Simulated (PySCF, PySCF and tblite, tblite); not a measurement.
# C₆H₁₃N: a scan of pyramidal angle, part 2 of 4

PySCF and tblite. Atoms count from 0. The steps go on from the part before.

## 9. Shieldings, coordinate held at 26.9: PBE0/pcSseg-1

What the job is given:

```
{"job": {"kind": "nmr", "xc": "PBE0", "basis": "pcSseg-1", "every": 1, "pop": false}, "charge": 0, "multiplicity": 1}
C      2.597557    -0.406305     0.387015
N      1.170608    -0.458536     0.411528
C      0.314717     0.616490     0.869577
C     -0.769182     0.118739    -0.113300
C     -1.866017    -0.686675     0.566221
C     -1.357406     1.175945    -1.033276
C      0.336934    -0.765286    -0.732584
H      3.001597     0.375949    -0.281667
H      2.958280    -0.214134     1.397292
H      2.978113    -1.371898     0.054680
H      0.079167     0.561480     1.935451
H      0.679659     1.627185     0.632792
H     -2.483483    -1.187330    -0.177261
H     -1.430378    -1.437073     1.220338
H     -2.502111    -0.032421     1.159488
H     -0.570875     1.752820    -1.515249
H     -1.962763     0.706100    -1.806294
H     -1.987576     1.858796    -0.466333
H      0.711934    -0.376691    -1.691045
H      0.118137    -1.830806    -0.839738
```

What it wrote:

```text
coarse grid: 15640 points
cycle   1  E = -290.6998420104  dE =  7.805e-01  |g| = 4.115e-01  |ddm| = 3.769e+00
cycle   2  E = -290.6922143948  dE =  7.628e-03  |g| = 4.614e-01  |ddm| = 9.372e-01
cycle   3  E = -290.7468995071  dE = -5.469e-02  |g| = 5.771e-02  |ddm| = 5.311e-01
cycle   4  E = -290.7474181340  dE = -5.186e-04  |g| = 2.699e-02  |ddm| = 6.188e-02
cycle   5  E = -290.7475649766  dE = -1.468e-04  |g| = 4.097e-03  |ddm| = 2.382e-02
cycle   6  E = -290.7475679634  dE = -2.987e-06  |g| = 1.641e-03  |ddm| = 5.309e-03
final grid: 148080 points
cycle   7  E = -290.7898177523  dE = -4.959e-05  |g| = 9.721e-03  |ddm| = 3.586e-02
cycle   8  E = -290.7898078239  dE =  9.928e-06  |g| = 1.158e-02  |ddm| = 2.125e-02
cycle   9  E = -290.7898426040  dE = -3.478e-05  |g| = 9.979e-04  |ddm| = 1.227e-02
cycle  10  E = -290.7898428107  dE = -2.067e-07  |g| = 1.975e-04  |ddm| = 9.309e-04
cycle  11  E = -290.7898428182  dE = -7.562e-09  |g| = 5.568e-05  |ddm| = 1.863e-04
cycle  12  E = -290.7898428188  dE = -5.427e-10  |g| = 2.354e-05  |ddm| = 6.961e-05
converged SCF energy = -290.7898428188

GIAO shielding tensors (ppm)
atom      isotropic    diamagn.    paramagn.     s11        s22        s33       span
  0 C      145.532     243.904     -98.372    117.635    131.835    187.126     69.491
  1 N      253.409     328.812     -75.403    188.009    266.336    305.882    117.873
  2 C      120.333     248.603    -128.270    105.306    109.509    146.185     40.879
  3 C      155.991     251.816     -95.826    146.683    159.692    161.596     14.913
  4 C      157.605     245.324     -87.719    143.463    144.411    184.941     41.478
  5 C      156.887     245.527     -88.640    135.815    150.724    184.121     48.306
  6 C      120.404     248.607    -128.203    105.397    109.506    146.308     40.911
  7 H       29.483      29.165       0.318     25.091     27.761     35.597     10.507
  8 H       29.284      28.771       0.513     24.535     26.866     36.450     11.915
  9 H       29.284      28.771       0.513     24.537     26.866     36.450     11.914
 10 H       28.504      32.643      -4.139     25.856     26.462     33.195      7.339
 11 H       28.913      33.005      -4.092     26.026     28.685     32.026      6.000
 12 H       30.629      30.146       0.483     26.878     28.287     36.722      9.845
 13 H       29.908      30.639      -0.731     25.532     28.568     35.624     10.092
 14 H       30.632      30.150       0.481     26.876     28.293     36.725      9.848
 15 H       30.548      30.834      -0.286     26.075     29.437     36.133     10.058
 16 H       30.689      30.121       0.568     26.783     28.538     36.746      9.963
 17 H       30.690      30.121       0.569     26.770     28.552     36.748      9.978
 18 H       28.916      33.015      -4.099     26.029     28.691     32.028      5.999
 19 H       28.506      32.640      -4.134     25.855     26.462     33.202      7.347
```

Run time: 21 s. Hardware: 1 thread of AMD EPYC 7B13, shared host; peak memory 0.85 GiB.

This run: HOMO -5.66 eV, LUMO 1.44 eV; dipole 0.55 D.

## 10. Shieldings, coordinate held at -35.7: PBE0/pcSseg-1

What the job is given:

```
{"job": {"kind": "nmr", "xc": "PBE0", "basis": "pcSseg-1", "every": 1, "pop": false}, "charge": 0, "multiplicity": 1}
C      2.567151    -0.379983     0.358998
N      1.346773     0.202475    -0.156891
C      0.342558     0.686839     0.791849
C     -0.765982     0.119642    -0.113212
C     -1.844563    -0.699234     0.575622
C     -1.371256     1.174214    -1.026490
C      0.363131    -0.674645    -0.794288
H      3.430860     0.132717    -0.071755
H      2.621521    -0.285371     1.446733
H      2.638320    -1.440500     0.103534
H      0.384302     0.196228     1.773081
H      0.366470     1.769734     0.930798
H     -2.463126    -1.203967    -0.163952
H     -1.406886    -1.451690     1.228225
H     -2.481832    -0.052770     1.175908
H     -0.582044     1.746277    -1.506485
H     -1.980596     0.703708    -1.795402
H     -1.998858     1.854393    -0.454364
H      0.402748    -0.647224    -1.885274
H      0.413228    -1.718238    -0.457154
```

What it wrote:

```text
coarse grid: 15640 points
cycle   1  E = -290.6956489747  dE =  7.609e-01  |g| = 4.120e-01  |ddm| = 3.765e+00
cycle   2  E = -290.6900126290  dE =  5.636e-03  |g| = 4.515e-01  |ddm| = 9.157e-01
cycle   3  E = -290.7428207956  dE = -5.281e-02  |g| = 5.632e-02  |ddm| = 5.093e-01
cycle   4  E = -290.7433109091  dE = -4.901e-04  |g| = 2.693e-02  |ddm| = 6.016e-02
cycle   5  E = -290.7434566786  dE = -1.458e-04  |g| = 4.749e-03  |ddm| = 2.431e-02
cycle   6  E = -290.7434607925  dE = -4.114e-06  |g| = 1.750e-03  |ddm| = 6.034e-03
final grid: 148080 points
cycle   7  E = -290.7863763353  dE = -5.349e-05  |g| = 1.037e-02  |ddm| = 4.191e-02
cycle   8  E = -290.7863649014  dE =  1.143e-05  |g| = 1.238e-02  |ddm| = 2.252e-02
cycle   9  E = -290.7864044173  dE = -3.952e-05  |g| = 9.247e-04  |ddm| = 1.270e-02
cycle  10  E = -290.7864046002  dE = -1.830e-07  |g| = 1.962e-04  |ddm| = 9.150e-04
cycle  11  E = -290.7864046088  dE = -8.595e-09  |g| = 2.970e-05  |ddm| = 1.584e-04
cycle  12  E = -290.7864046090  dE = -1.351e-10  |g| = 1.673e-05  |ddm| = 4.671e-05
converged SCF energy = -290.7864046090

GIAO shielding tensors (ppm)
atom      isotropic    diamagn.    paramagn.     s11        s22        s33       span
  0 C      137.551     244.561    -107.011    109.355    110.392    192.904     83.549
  1 N      250.589     326.199     -75.610    190.433    268.621    292.713    102.280
  2 C      113.998     249.664    -135.666     89.759    106.321    145.914     56.155
  3 C      156.503     251.617     -95.115    145.956    161.608    161.944     15.989
  4 C      157.070     245.361     -88.291    134.373    151.944    184.892     50.519
  5 C      157.882     245.466     -87.584    143.000    145.612    185.036     42.035
  6 C      113.989     249.669    -135.680     89.748    106.322    145.896     56.149
  7 H       28.540      28.249       0.291     23.026     26.240     36.356     13.330
  8 H       29.481      29.601      -0.120     25.843     27.080     35.520      9.678
  9 H       29.482      29.605      -0.122     25.845     27.085     35.517      9.672
 10 H       29.132      33.588      -4.456     26.566     29.171     31.659      5.092
 11 H       28.368      32.699      -4.331     25.586     26.716     32.802      7.216
 12 H       30.713      30.100       0.614     26.782     28.588     36.770      9.988
 13 H       30.600      30.859      -0.259     26.246     29.462     36.091      9.844
 14 H       30.713      30.100       0.613     26.779     28.591     36.771      9.992
 15 H       29.840      30.626      -0.787     25.382     28.672     35.465     10.082
 16 H       30.681      30.189       0.492     26.965     28.291     36.787      9.823
 17 H       30.682      30.189       0.492     26.963     28.294     36.788      9.825
 18 H       28.368      32.699      -4.331     25.585     26.717     32.801      7.216
 19 H       29.132      33.588      -4.456     26.567     29.172     31.659      5.092
```

It took 22 s on 1 thread of AMD EPYC 7B13, shared host; peak memory 0.85 GiB.

In short: HOMO -5.95 eV, LUMO 1.45 eV; dipole 0.99 D.

## 11. Shieldings, coordinate held at -13.6: PBE0/pcSseg-1

What the job is given:

```
{"job": {"kind": "nmr", "xc": "PBE0", "basis": "pcSseg-1", "every": 1, "pop": false}, "charge": 0, "multiplicity": 1}
C      2.636202    -0.395340     0.371996
N      1.288593    -0.054106     0.059713
C      0.316790     0.670736     0.829808
C     -0.776784     0.119968    -0.115633
C     -1.863682    -0.691608     0.570866
C     -1.376599     1.175014    -1.031673
C      0.336481    -0.721246    -0.783773
H      3.354229     0.241625    -0.163383
H      2.815698    -0.284881     1.445587
H      2.835329    -1.436552     0.101947
H      0.217271     0.346318     1.877770
H      0.453024     1.758970     0.814365
H     -2.481932    -1.195707    -0.169626
H     -1.428641    -1.442966     1.225918
H     -2.499531    -0.040540     1.167823
H     -0.588940     1.746822    -1.515567
H     -1.987053     0.704691    -1.800138
H     -2.002689     1.858177    -0.460759
H      0.485858    -0.545005    -1.855980
H      0.247296    -1.806545    -0.617678
```

What it wrote:

```text
coarse grid: 15640 points
cycle   1  E = -290.6939017805  dE =  8.022e-01  |g| = 4.087e-01  |ddm| = 3.781e+00
cycle   2  E = -290.6839879984  dE =  9.914e-03  |g| = 4.705e-01  |ddm| = 9.433e-01
cycle   3  E = -290.7404026844  dE = -5.641e-02  |g| = 5.521e-02  |ddm| = 5.436e-01
cycle   4  E = -290.7408720395  dE = -4.694e-04  |g| = 2.674e-02  |ddm| = 6.121e-02
cycle   5  E = -290.7410170819  dE = -1.450e-04  |g| = 3.241e-03  |ddm| = 2.287e-02
cycle   6  E = -290.7410188392  dE = -1.757e-06  |g| = 1.533e-03  |ddm| = 4.265e-03
final grid: 148080 points
cycle   7  E = -290.7829925771  dE = -4.862e-05  |g| = 9.505e-03  |ddm| = 3.653e-02
cycle   8  E = -290.7829836720  dE =  8.905e-06  |g| = 1.120e-02  |ddm| = 2.077e-02
cycle   9  E = -290.7830163049  dE = -3.263e-05  |g| = 9.252e-04  |ddm| = 1.177e-02
cycle  10  E = -290.7830164855  dE = -1.805e-07  |g| = 1.831e-04  |ddm| = 8.713e-04
cycle  11  E = -290.7830164923  dE = -6.823e-09  |g| = 4.180e-05  |ddm| = 1.463e-04
cycle  12  E = -290.7830164926  dE = -2.767e-10  |g| = 2.187e-05  |ddm| = 6.246e-05
converged SCF energy = -290.7830164926

GIAO shielding tensors (ppm)
atom      isotropic    diamagn.    paramagn.     s11        s22        s33       span
  0 C      148.008     242.473     -94.466    124.088    128.186    191.749     67.662
  1 N      276.864     332.053     -55.190    186.930    297.761    345.900    158.970
  2 C      119.130     247.154    -128.023    103.859    109.049    144.481     40.622
  3 C      155.988     251.991     -96.003    148.519    157.583    161.862     13.344
  4 C      157.188     245.526     -88.337    139.433    148.753    183.380     43.947
  5 C      157.350     245.272     -87.922    142.153    146.013    183.883     41.730
  6 C      119.169     247.147    -127.978    103.927    109.035    144.545     40.618
  7 H       28.634      28.028       0.606     22.702     26.712     36.488     13.786
  8 H       29.347      28.858       0.489     25.156     26.997     35.889     10.733
  9 H       29.348      28.856       0.491     25.167     26.987     35.889     10.722
 10 H       28.470      32.682      -4.211     26.057     27.276     32.078      6.021
 11 H       28.223      32.426      -4.204     25.431     26.568     32.670      7.239
 12 H       30.651      30.152       0.499     26.791     28.529     36.632      9.840
 13 H       30.420      30.816      -0.396     26.198     28.977     36.084      9.886
 14 H       30.653      30.158       0.496     26.790     28.538     36.632      9.843
 15 H       30.148      30.622      -0.474     25.831     28.639     35.974     10.143
 16 H       30.613      30.102       0.510     26.832     28.384     36.622      9.791
 17 H       30.610      30.103       0.507     26.830     28.383     36.617      9.787
 18 H       28.221      32.419      -4.198     25.426     26.565     32.673      7.247
 19 H       28.467      32.678      -4.211     26.047     27.275     32.077      6.030
```

Run time: 21 s. Hardware: 1 thread of AMD EPYC 7B13, shared host; peak memory 0.85 GiB.

This run: HOMO -5.29 eV, LUMO 1.41 eV; dipole 0.42 D.

## 12. Shieldings, coordinate held at 14: PBE0/pcSseg-1

What the job is given:

```
{"job": {"kind": "nmr", "xc": "PBE0", "basis": "pcSseg-1", "every": 1, "pop": false}, "charge": 0, "multiplicity": 1}
C      2.631097    -0.405187     0.385476
N      1.215581    -0.319352     0.291874
C      0.308881     0.640916     0.858607
C     -0.776057     0.118447    -0.112924
C     -1.869260    -0.688668     0.569370
C     -1.364908     1.175848    -1.032872
C      0.331230    -0.750211    -0.755840
H      3.167648     0.332790    -0.241572
H      2.928641    -0.246650     1.422897
H      2.947242    -1.403059     0.078525
H      0.113240     0.489822     1.926549
H      0.578722     1.696270     0.695382
H     -2.488150    -1.189745    -0.172707
H     -1.432938    -1.439937     1.222767
H     -2.503885    -0.035148     1.165219
H     -0.574741     1.751355    -1.509956
H     -1.967711     0.708192    -1.809033
H     -1.996091     1.859096    -0.467902
H      0.613055    -0.428482    -1.770863
H      0.151195    -1.831404    -0.767790
```

What it wrote:

```text
coarse grid: 15640 points
cycle   1  E = -290.6954954312  dE =  8.012e-01  |g| = 4.089e-01  |ddm| = 3.779e+00
cycle   2  E = -290.6859892968  dE =  9.506e-03  |g| = 4.686e-01  |ddm| = 9.445e-01
cycle   3  E = -290.7420044402  dE = -5.602e-02  |g| = 5.596e-02  |ddm| = 5.434e-01
cycle   4  E = -290.7424893439  dE = -4.849e-04  |g| = 2.679e-02  |ddm| = 6.218e-02
cycle   5  E = -290.7426347565  dE = -1.454e-04  |g| = 3.383e-03  |ddm| = 2.292e-02
cycle   6  E = -290.7426366819  dE = -1.925e-06  |g| = 1.554e-03  |ddm| = 4.420e-03
final grid: 148080 points
cycle   7  E = -290.7850595015  dE = -5.017e-05  |g| = 9.466e-03  |ddm| = 3.544e-02
cycle   8  E = -290.7850506648  dE =  8.837e-06  |g| = 1.117e-02  |ddm| = 2.085e-02
cycle   9  E = -290.7850831068  dE = -3.244e-05  |g| = 9.743e-04  |ddm| = 1.193e-02
cycle  10  E = -290.7850833032  dE = -1.964e-07  |g| = 2.019e-04  |ddm| = 9.245e-04
cycle  11  E = -290.7850833112  dE = -8.010e-09  |g| = 5.075e-05  |ddm| = 1.749e-04
cycle  12  E = -290.7850833117  dE = -4.379e-10  |g| = 2.373e-05  |ddm| = 6.794e-05
converged SCF energy = -290.7850833117

GIAO shielding tensors (ppm)
atom      isotropic    diamagn.    paramagn.     s11        s22        s33       span
  0 C      149.113     242.532     -93.419    124.730    133.724    188.884     64.155
  1 N      270.340     331.622     -61.283    187.028    287.508    336.483    149.455
  2 C      120.721     247.274    -126.552    106.713    110.591    144.860     38.147
  3 C      156.141     252.019     -95.878    148.381    158.493    161.549     13.168
  4 C      157.571     245.223     -87.652    142.986    145.520    184.207     41.221
  5 C      157.018     245.594     -88.576    138.711    149.042    183.301     44.590
  6 C      120.810     247.270    -126.460    106.823    110.596    145.012     38.189
  7 H       29.052      28.450       0.603     23.953     27.197     36.006     12.053
  8 H       29.268      28.645       0.623     24.547     26.981     36.275     11.727
  9 H       29.268      28.645       0.623     24.553     26.978     36.274     11.721
 10 H       28.346      32.510      -4.164     25.784     26.400     32.854      7.070
 11 H       28.479      32.579      -4.100     25.655     27.669     32.114      6.459
 12 H       30.601      30.093       0.508     26.799     28.361     36.643      9.844
 13 H       30.100      30.641      -0.541     25.828     28.564     35.908     10.080
 14 H       30.603      30.101       0.503     26.804     28.366     36.641      9.837
 15 H       30.444      30.801      -0.358     26.072     29.148     36.111     10.038
 16 H       30.661      30.147       0.514     26.814     28.499     36.670      9.856
 17 H       30.665      30.151       0.515     26.796     28.526     36.674      9.878
 18 H       28.478      32.581      -4.102     25.651     27.670     32.114      6.463
 19 H       28.346      32.507      -4.160     25.780     26.396     32.864      7.084
```

Run time: 22 s. Hardware: 1 thread of AMD EPYC 7B13, shared host; peak memory 0.85 GiB.

This run: HOMO -5.34 eV, LUMO 1.41 eV; dipole 0.26 D.

## 13. Shieldings, coordinate held at 36.1: PBE0/pcSseg-1

What the job is given:

```
{"job": {"kind": "nmr", "xc": "PBE0", "basis": "pcSseg-1", "every": 1, "pop": false}, "charge": 0, "multiplicity": 1}
C      2.556106    -0.360687     0.347531
N      1.145617    -0.578616     0.516504
C      0.313593     0.561870     0.905305
C     -0.760268     0.103491    -0.100224
C     -1.889532    -0.676410     0.555502
C     -1.302763     1.175133    -1.031599
C      0.337237    -0.808080    -0.682618
H      2.785513     0.458432    -0.355093
H      2.995774    -0.119756     1.315053
H      3.013278    -1.277027    -0.025695
H      0.040258     0.553336     1.961967
H      0.749506     1.536066     0.649168
H     -2.502174    -1.161450    -0.202003
H     -1.482943    -1.436414     1.217107
H     -2.522105    -0.008560     1.137060
H     -0.492347     1.728191    -1.501736
H     -1.909582     0.723022    -1.813830
H     -1.922421     1.877645    -0.477456
H      0.782939    -0.405893    -1.601307
H      0.081225    -1.857947    -0.836000
```

What it wrote:

```text
coarse grid: 15640 points
cycle   1  E = -290.7014617731  dE =  7.603e-01  |g| = 4.107e-01  |ddm| = 3.762e+00
cycle   2  E = -290.6959829003  dE =  5.479e-03  |g| = 4.497e-01  |ddm| = 9.088e-01
cycle   3  E = -290.7483754170  dE = -5.239e-02  |g| = 5.688e-02  |ddm| = 5.051e-01
cycle   4  E = -290.7488744009  dE = -4.990e-04  |g| = 2.714e-02  |ddm| = 6.069e-02
cycle   5  E = -290.7490223904  dE = -1.480e-04  |g| = 4.725e-03  |ddm| = 2.428e-02
cycle   6  E = -290.7490264634  dE = -4.073e-06  |g| = 1.738e-03  |ddm| = 5.954e-03
final grid: 148080 points
cycle   7  E = -290.7914521412  dE = -4.699e-05  |g| = 9.929e-03  |ddm| = 3.716e-02
cycle   8  E = -290.7914419483  dE =  1.019e-05  |g| = 1.180e-02  |ddm| = 2.142e-02
cycle   9  E = -290.7914779963  dE = -3.605e-05  |g| = 9.090e-04  |ddm| = 1.215e-02
cycle  10  E = -290.7914781719  dE = -1.756e-07  |g| = 1.898e-04  |ddm| = 8.817e-04
cycle  11  E = -290.7914781795  dE = -7.602e-09  |g| = 3.985e-05  |ddm| = 1.596e-04
cycle  12  E = -290.7914781797  dE = -2.203e-10  |g| = 2.309e-05  |ddm| = 5.606e-05
converged SCF energy = -290.7914781797

GIAO shielding tensors (ppm)
atom      isotropic    diamagn.    paramagn.     s11        s22        s33       span
  0 C      139.753     245.294    -105.541    106.531    128.012    184.716     78.185
  1 N      241.875     326.210     -84.335    192.920    250.292    282.413     89.493
  2 C      118.111     249.676    -131.566     98.762    108.088    147.482     48.720
  3 C      157.014     251.744     -94.730    146.464    162.247    162.331     15.867
  4 C      157.591     245.486     -87.895    142.487    145.377    184.910     42.423
  5 C      156.470     245.486     -89.015    133.223    151.417    184.771     51.548
  6 C      118.064     249.687    -131.624     98.566    108.119    147.506     48.940
  7 H       29.816      29.973      -0.157     25.974     28.448     35.027      9.053
  8 H       29.247      28.914       0.333     24.600     26.664     36.477     11.877
  9 H       29.242      28.908       0.334     24.595     26.657     36.475     11.880
 10 H       28.496      32.679      -4.183     25.819     26.621     33.047      7.228
 11 H       29.257      33.427      -4.170     26.249     29.468     32.054      5.805
 12 H       30.678      30.181       0.497     26.926     28.308     36.799      9.873
 13 H       29.857      30.621      -0.763     25.447     28.614     35.512     10.065
 14 H       30.677      30.180       0.497     26.928     28.307     36.795      9.867
 15 H       30.619      30.908      -0.289     26.086     29.652     36.118     10.032
 16 H       30.703      30.168       0.535     26.764     28.569     36.776     10.013
 17 H       30.701      30.167       0.534     26.778     28.554     36.771      9.993
 18 H       29.262      33.441      -4.179     26.260     29.468     32.058      5.798
 19 H       28.499      32.684      -4.185     25.828     26.629     33.040      7.212
```

Wall time 21 s (1 thread of AMD EPYC 7B13, shared host); peak memory 0.85 GiB.

This run: HOMO -6.02 eV, LUMO 1.43 eV; dipole 0.88 D.

(Continued in part 3 of 4.)
